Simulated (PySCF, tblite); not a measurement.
# C₄H₁₁BGeO₂: geometry, infrared bands and NMR shifts

Wanted: the infrared bands and NMR shifts of C₄H₁₁BGeO₂ (`C[O+]1[BH2-]C[C@@H](C=O)[GeH2]1`), by calculation.

Programs: tblite 0.8.0 and PySCF 2.14.0, with density-fitted response routines of our own. Each step states its level of theory. These are calculated values for one molecule in the gas phase, unless marked as measured. Atoms are numbered from 0 throughout.

### 1 The starting structure

19 atoms, charge 0, multiplicity 1; geometry from: force field or distance geometry start.

Bonds of the start (Å): C0–O1 1.40, O1–B2 1.47, B2–C3 1.56, C3–C4 1.54, C4–C5 1.48, C5–O6 1.24, C4–Ge7 1.97, Ge7–O1 1.81, C0–H8 1.10, C0–H9 1.11, C0–H10 1.13, B2–H11 1.20, B2–H12 1.19, C3–H13 1.09, C3–H14 1.11, C4–H15 1.10, C5–H16 1.09, Ge7–H17 1.51, Ge7–H18 1.54.

### 2 Relaxing the molecule with GFN2-xTB

The job: settings as JSON, then the geometry in Å.

```
{"job": {"kind": "relax", "xc": "GFN2-xTB", "basis": "xTB"}, "charge": 0, "multiplicity": 1}
C     -2.129500     0.541000     0.881700
O     -1.315600     0.629800    -0.253100
B     -1.057200    -0.754800    -0.672700
C      0.464000    -0.929300    -0.995300
C      1.239200    -0.387700     0.218300
C      2.675200    -0.185600    -0.070800
O      3.100200     0.976700     0.049900
Ge     0.278900     1.333700     0.242500
H     -1.542600     0.272200     1.774300
H     -2.674400     1.497100     1.038800
H     -2.849500    -0.307200     0.697400
H     -1.754200    -0.973000    -1.624000
H     -1.367400    -1.507600     0.199800
H      0.789100    -0.497900    -1.943300
H      0.667800    -2.018300    -1.049600
H      1.007700    -0.912900     1.151600
H      3.356100    -0.991500    -0.362600
H      0.272200     1.998000     1.595700
H      0.830200     2.226500    -0.886000
```

Started as:

```
OMP_NUM_THREADS=1 python probes_run.py task.json out
```

The driver reads the jobs from task.json and runs them one after another.

Standard output:

```text
step      E/eV     max force
  0    -691.32998    2.859
  1    -691.69641    2.719
  2    -691.92438    1.538
  3    -692.04688    0.721
  4    -692.15074    0.616
  5    -692.19759    0.529
  6    -692.24125    0.450
  7    -692.28054    0.360
  8    -692.31246    0.432
  9    -692.33886    0.400
 10    -692.36554    0.370
 11    -692.38982    0.322
 12    -692.40780    0.271
 13    -692.41907    0.243
 14    -692.42762    0.231
 15    -692.43603    0.240
 16    -692.44398    0.220
 17    -692.45020    0.164
 18    -692.45469    0.154
 19    -692.45867    0.168
 20    -692.46321    0.170
 21    -692.46800    0.175
 22    -692.47192    0.120
 23    -692.47513    0.112
 24    -692.47788    0.142
 25    -692.48043    0.142
 26    -692.48328    0.118
 27    -692.48617    0.106
 28    -692.48894    0.108
 29    -692.49168    0.122
 30    -692.49445    0.139
 31    -692.49733    0.129
 32    -692.50058    0.172
 33    -692.50441    0.199
 34    -692.50903    0.181
 35    -692.51471    0.219
 36    -692.52126    0.212
 37    -692.52798    0.182
 38    -692.53439    0.172
 39    -692.54052    0.231
 40    -692.54580    0.212
 41    -692.54597    0.403
 42    -692.55218    0.129
 43    -692.55435    0.131
 44    -692.55928    0.170
 45    -692.56293    0.234
 46    -692.56791    0.248
 47    -692.57185    0.162
 48    -692.57455    0.147
 49    -692.57614    0.214
 50    -692.57845    0.119
 51    -692.58125    0.133
 52    -692.58451    0.180
 53    -692.58797    0.176
 54    -692.59247    0.157
 55    -692.59671    0.149
 56    -692.59981    0.118
 57    -692.60020    0.167
 58    -692.60293    0.094
 59    -692.60414    0.094
 60    -692.60623    0.085
 61    -692.60720    0.090
 62    -692.60906    0.074
 63    -692.61077    0.088
 64    -692.61265    0.093
 65    -692.61425    0.097
 66    -692.61622    0.095
 67    -692.61843    0.079
 68    -692.62062    0.119
 69    -692.62232    0.112
 70    -692.62356    0.088
 71    -692.62452    0.068
 72    -692.62533    0.067
 73    -692.62601    0.063
 74    -692.62662    0.059
 75    -692.62719    0.065
 76    -692.62777    0.053
 77    -692.62835    0.055
 78    -692.62887    0.052
 79    -692.62932    0.045
 80    -692.62973    0.047
 81    -692.63020    0.054
 82    -692.63068    0.046
 83    -692.63106    0.051
 84    -692.63135    0.052
 85    -692.63164    0.058
 86    -692.63200    0.051
 87    -692.63239    0.039
 88    -692.63263    0.035
 89    -692.63285    0.048
 90    -692.63311    0.055
 91    -692.63343    0.050
 92    -692.63370    0.041
 93    -692.63387    0.039
 94    -692.63401    0.039
 95    -692.63416    0.035
 96    -692.63431    0.029
 97    -692.63444    0.025
 98    -692.63455    0.025
 99    -692.63467    0.028
100    -692.63484    0.031
101    -692.63504    0.030
102    -692.63523    0.038
103    -692.63540    0.037
104    -692.63551    0.024
105    -692.63558    0.016
106    -692.63562    0.013
107    -692.63567    0.018
108    -692.63573    0.025
109    -692.63580    0.022
110    -692.63587    0.030
111    -692.63592    0.016
112    -692.63597    0.018
113    -692.63601    0.016
114    -692.63608    0.016
115    -692.63616    0.019
116    -692.63625    0.024
117    -692.63636    0.025
118    -692.63650    0.023
119    -692.63667    0.024
120    -692.63685    0.028
121    -692.63702    0.027
122    -692.63716    0.026
123    -692.63727    0.024
124    -692.63738    0.023
125    -692.63748    0.022
126    -692.63757    0.019
127    -692.63763    0.024
128    -692.63768    0.024
129    -692.63774    0.018
130    -692.63780    0.017
131    -692.63785    0.013
132    -692.63788    0.012
133    -692.63791    0.012
134    -692.63794    0.014
135    -692.63797    0.016
136    -692.63800    0.010
137    -692.63802    0.013
138    -692.63804    0.012
139    -692.63806    0.008
```

Step by step: (not every step is listed)

```csv
step,energy from step 0 (eV),largest force (eV/Å)
0,0.0000,2.8588
1,-0.3664,2.7194
2,-0.5944,1.5379
3,-0.7169,0.7214
4,-0.8208,0.6164
5,-0.8676,0.5289
6,-0.9113,0.4503
7,-0.9506,0.3598
8,-0.9825,0.4316
20,-1.1332,0.1705
32,-1.1706,0.1724
44,-1.2293,0.1704
56,-1.2698,0.1181
68,-1.2906,0.1188
80,-1.2998,0.0473
92,-1.3037,0.0413
104,-1.3055,0.0241
116,-1.3063,0.0238
128,-1.3077,0.0240
134,-1.3080,0.0139
135,-1.3080,0.0162
136,-1.3080,0.0105
137,-1.3080,0.0127
138,-1.3081,0.0121
139,-1.3081,0.0083
```

Close pairs (by a distance rule), those that changed most:

```csv
bond,before (Å),after (Å),change (Å)
O1–B2,1.470,1.622,+0.152
B2–C3,1.565,1.633,+0.069
O1–Ge7,1.812,1.871,+0.059
C0–H10,1.128,1.091,-0.036
C5–O6,1.243,1.207,-0.036
Ge7–H18,1.541,1.514,-0.027
C4–Ge7,1.971,1.998,+0.027
Ge7–H17,1.507,1.530,+0.023
```

The end geometry stands in the next job.

### 3 Infrared spectrum with GFN2-xTB

The job: settings as JSON, then the geometry in Å.

```
{"job": {"kind": "ir", "xc": "GFN2-xTB", "basis": "xTB"}, "charge": 0, "multiplicity": 1}
C     -2.400619     0.852945     0.530350
O     -1.121271     0.431446     0.121123
B     -0.966359    -1.129934    -0.289621
C      0.555717    -1.144905    -0.882360
C      1.470009    -0.444722     0.135826
C      2.755421    -0.025182    -0.459228
O      3.073368     1.136182    -0.546571
Ge     0.488163     1.211655     0.669502
H     -2.703491     0.346117     1.450092
H     -2.396061     1.932856     0.695745
H     -3.115019     0.606574    -0.256911
H     -1.800348    -1.336643    -1.110400
H     -1.090562    -1.777689     0.703980
H      0.603912    -0.601484    -1.829686
H      0.919990    -2.155599    -1.068366
H      1.623121    -1.108844     0.990533
H      3.397214    -0.825284    -0.868516
H      0.266323     1.550869     2.144944
H      0.430688     2.490893    -0.137897
```

Standard output:

```text
mode    cm-1     km/mol
  1      44.9      0.06
  2      74.1     14.36
  3     113.6      1.98
  4     141.8     12.86
  5     149.7      3.30
  6     193.6      2.04
  7     208.7      7.04
  8     267.0      3.16
  9     289.7      6.36
 10     377.0     63.76
 11     396.7      1.15
 12     431.2     37.34
 13     483.6     42.10
 14     539.0     35.61
 15     546.6     25.11
 16     672.1    182.59
 17     691.9     28.01
 18     760.7     34.64
 19     798.2    246.83
 20     828.3     12.20
 21     866.8     11.55
 22     909.0     26.15
 23     936.5     25.68
 24    1023.4     10.00
 25    1035.6     29.03
 26    1045.7     22.57
 27    1069.2    176.81
 28    1085.6     88.47
 29    1133.1      5.15
 30    1151.3     19.59
 31    1168.9     47.70
 32    1195.7      1.75
 33    1236.9    112.19
 34    1262.2      6.43
 35    1324.9     33.03
 36    1407.6      1.03
 37    1459.8      2.74
 38    1486.4      5.87
 39    1489.6      6.77
 40    1727.2    325.80
 41    1785.8    359.36
 42    1916.7    424.14
 43    2434.1    239.62
 44    2482.1    230.06
 45    2798.7    114.30
 46    2919.1     10.13
 47    2954.9     11.95
 48    2957.7     82.79
 49    2962.1     23.65
 50    2987.0     22.52
 51    2992.8     63.06
```

The strongest bands and the atoms that carry them (share of the mass-weighted mode):

```csv
cm⁻¹,km/mol,atoms
672,182.6,"H18 53 %, H17 19 %, O1 15 %"
798,246.8,"H17 47 %, H18 43 %"
1069,176.8,"O1 46 %, C0 39 %"
1727,325.8,"C5 59 %, O6 39 %"
1786,359.4,H17 88 %
1917,424.1,H18 88 %
2434,239.6,H12 91 %
2482,230.1,H11 92 %
```

### 4 Shielding tensors: PBE0/pcSseg-1

Settings changed since step 3:

```diff
@@ -1,2 +1,2 @@
-{"job": {"kind": "ir", "xc": "GFN2-xTB", "basis": "xTB"}, "charge": 0, "multiplicity": 1}
+{"job": {"kind": "nmr", "xc": "PBE0", "basis": "pcSseg-1"}, "charge": 0, "multiplicity": 1}
 C     -2.400619     0.852945     0.530350
```

Method: GIAO PBE0/pcSseg-1 NMR shielding, non-relativistic, gas phase.

Standard output:

```text
coarse grid: 70872 points
cycle   1  E = -2410.2178341407  dE =  3.486e-01  |g| = 1.241e+00  |ddm| = 3.909e+00
cycle   2  E = -2409.8027099352  dE =  4.151e-01  |g| = 1.916e+00  |ddm| = 2.339e+00
cycle   3  E = -2410.4002625725  dE = -5.976e-01  |g| = 3.895e-01  |ddm| = 1.785e+00
cycle   4  E = -2410.4259092040  dE = -2.565e-02  |g| = 1.077e-01  |ddm| = 3.440e-01
cycle   5  E = -2410.4276032754  dE = -1.694e-03  |g| = 3.879e-02  |ddm| = 1.058e-01
cycle   6  E = -2410.4278773893  dE = -2.741e-04  |g| = 8.564e-03  |ddm| = 3.337e-02
cycle   7  E = -2410.4278879237  dE = -1.053e-05  |g| = 2.464e-03  |ddm| = 6.997e-03
cycle   8  E = -2410.4278892895  dE = -1.366e-06  |g| = 6.760e-04  |ddm| = 2.587e-03
final grid: 150592 points
cycle   9  E = -2410.4279184430  dE =  2.301e-08  |g| = 1.045e-03  |ddm| = 2.612e-03
cycle  10  E = -2410.4279180162  dE =  4.268e-07  |g| = 1.869e-03  |ddm| = 1.912e-03
cycle  11  E = -2410.4279186414  dE = -6.252e-07  |g| = 2.121e-04  |ddm| = 1.287e-03
cycle  12  E = -2410.4279186516  dE = -1.020e-08  |g| = 1.783e-05  |ddm| = 1.959e-04
cycle  13  E = -2410.4279186516  dE = -3.729e-11  |g| = 8.509e-06  |ddm| = 2.226e-05
converged SCF energy = -2410.4279186516

GIAO shielding tensors (ppm)
atom      isotropic    diamagn.    paramagn.     s11        s22        s33       span
  0 C      127.518     240.764    -113.246     95.001    100.910    186.643     91.643
  1 O      336.586     407.102     -70.516    293.986    352.402    363.369     69.383
  2 B       98.115     187.315     -89.200     71.044     89.946    133.356     62.312
  3 C      165.724     251.515     -85.792    149.427    164.882    182.862     33.434
  4 C      116.936     256.386    -139.450     65.710    116.840    168.258    102.547
  5 C      -24.076     247.773    -271.848   -119.454    -46.816     94.043    213.498
  6 O     -327.420     402.684    -730.104   -837.739   -415.242    270.721   1108.460
  7 Ge    1301.417    2757.735   -1456.318   1123.153   1289.704   1491.394    368.241
  8 H       28.060      28.306      -0.246     24.302     24.958     34.920     10.618
  9 H       28.212      28.444      -0.232     22.941     25.916     35.780     12.839
 10 H       27.690      28.086      -0.396     23.388     25.045     34.636     11.248
 11 H       28.473      31.628      -3.155     24.788     28.405     32.226      7.438
 12 H       28.780      32.086      -3.306     24.502     28.394     33.445      8.942
 13 H       30.628      33.495      -2.868     27.813     28.236     35.834      8.021
 14 H       30.432      31.751      -1.319     25.442     27.568     38.286     12.844
 15 H       27.738      32.827      -5.089     24.441     27.047     31.726      7.285
 16 H       21.815      26.793      -4.978     18.887     20.687     25.870      6.984
 17 H       26.051      29.753      -3.702     19.828     21.948     36.375     16.547
 18 H       25.846      30.003      -4.157     19.132     21.985     36.420     17.289
```

Run time: 50 s. Hardware: 1 thread of Arm Neoverse V1, shared host; peak memory 0.89 GiB.

Shifts follow as δ = σ(reference) − σ, with reference shieldings (ppm) from runs at the same level and on the same kind of geometry: ¹H TMS 31.72, ¹³C TMS 186.9, ¹⁷O H2O 336.1, ¹¹B BF3·OEt2 100.1, ⁷³Ge GeMe4 1331. The references are single molecules in the gas phase, so shifts against H2O, NH3, PH3, H3PO4 or CFCl3 are not on the usual liquid scales and can be off by tens of ppm. Atoms listed in one row are averaged.

```csv
atoms,environment,σ (ppm),δ (ppm)
C5,aldehyde carbonyl carbon,-24.1,211.0
C4,"sp3 CH bonded to Ge, α to a carbonyl",116.9,70.0
C0,methyl carbon bonded to O,127.5,59.4
C3,sp3 CH2 bonded to B,165.7,21.2
H16,hydrogen on an aldehyde carbonyl carbon,21.81,9.90
H18,"hydrogen on a germanium bonded to C, O, in a 5-membered ring",25.85,5.87
H17,"hydrogen on a germanium bonded to C, O, in a 5-membered ring",26.05,5.67
H15,"hydrogen on an sp3 CH bonded to Ge, α to a carbonyl",27.74,3.98
"H8, H9, H10",hydrogen on a methyl carbon bonded to O,27.99,3.73
H11,"hydrogen on a boron bonded to C, O, in a 5-membered ring",28.47,3.24
H12,"hydrogen on a boron bonded to C, O, in a 5-membered ring",28.78,2.94
H14,hydrogen on an sp3 CH2 bonded to B,30.43,1.28
H13,hydrogen on an sp3 CH2 bonded to B,30.63,1.09
O6,aldehyde oxygen,-327.4,663.5
O1,donor oxygen of a Lewis adduct,336.6,-0.5
B2,"boron bonded to C, O, 2 H, in a 5-membered ring",98.1,2.0
Ge7,"germanium bonded to C, O, 2 H, in a 5-membered ring",1301,30
```

Charges from the same density, by scheme (e):

```csv
atoms,Mulliken,IAO,Hirshfeld,ESP fit
C0,0.01,-0.20,-0.02,-0.36
O1,-0.77,-0.40,-0.09,-0.14
B2,0.25,-0.13,-0.01,0.17
C3,-0.35,-0.38,-0.15,-0.25
C4,-0.63,-0.36,-0.10,-0.03
C5,0.37,0.27,0.13,0.35
O6,-0.38,-0.40,-0.22,-0.44
Ge7,0.71,0.80,0.45,0.49
```

Mayer bond orders: C0–O1 0.86, O1–B2 0.48, B2–C3 0.87, C3–C4 0.96, C4–C5 0.93, C5–O6 1.96, C4–Ge7 0.93, Ge7–O1 0.50.

Ring of atoms O1, B2, C3, C4, Ge7: NICS(0) -6.6, NICS(1) -3.3, NICS(1)zz 0.3 ppm (means of both faces).

### 5 What came out

| quantity | value |
| --- | --- |
| strongest single infrared mode (GFN2-xTB) | 1917 cm⁻¹, 424 km/mol |
| zero-point energy (GFN2-xTB) | 87.5 kcal/mol |
| ¹³C shifts against TMS (PBE0/pcSseg-1) | 211.0, 70.0, 59.4, 21.2 ppm |
| ¹H shifts against TMS (PBE0/pcSseg-1, means over atoms taken as alike) | 9.90, 5.87, 5.67, 3.98, 3.73, 3.24, 2.94, 1.28, 1.09 ppm |
| ¹⁷O shifts against H2O (PBE0/pcSseg-1) | 663.5, -0.5 ppm |
| ¹¹B shifts against BF3·OEt2 (PBE0/pcSseg-1) | 2.0 ppm |
| ⁷³Ge shifts against GeMe4 (PBE0/pcSseg-1) | 30 ppm |

**Reading.** Relaxing lowered the energy by 1.308 eV in 139 steps; the close pair that moved most is O1–B2, from 1.470 to 1.622 Å. All 51 modes are real, so the xTB geometry is a minimum. The strongest single mode, at 1917 cm⁻¹, moves mainly H18. GFN2-xTB is a fitted tight-binding method: band positions and strengths are rough. Its intensities can rank the bands wrongly. C5 (aldehyde carbonyl carbon) lies farthest downfield among carbon, at 211.0 ppm; low-lying n→π* states of the double bond to the heteroatom give a large paramagnetic term (-272 ppm). The most deshielded hydrogen is H16 (hydrogen on an aldehyde carbonyl carbon), at 9.90 ppm: deshielded by the polar, anisotropic C=O bond. At PBE0/pcSseg-1: The widest tensor belongs to O6: span 1108 ppm, with a paramagnetic part of -730 ppm. Spin-orbit coupling is left out, which matters for shieldings and couplings at and beside the heavy atoms.
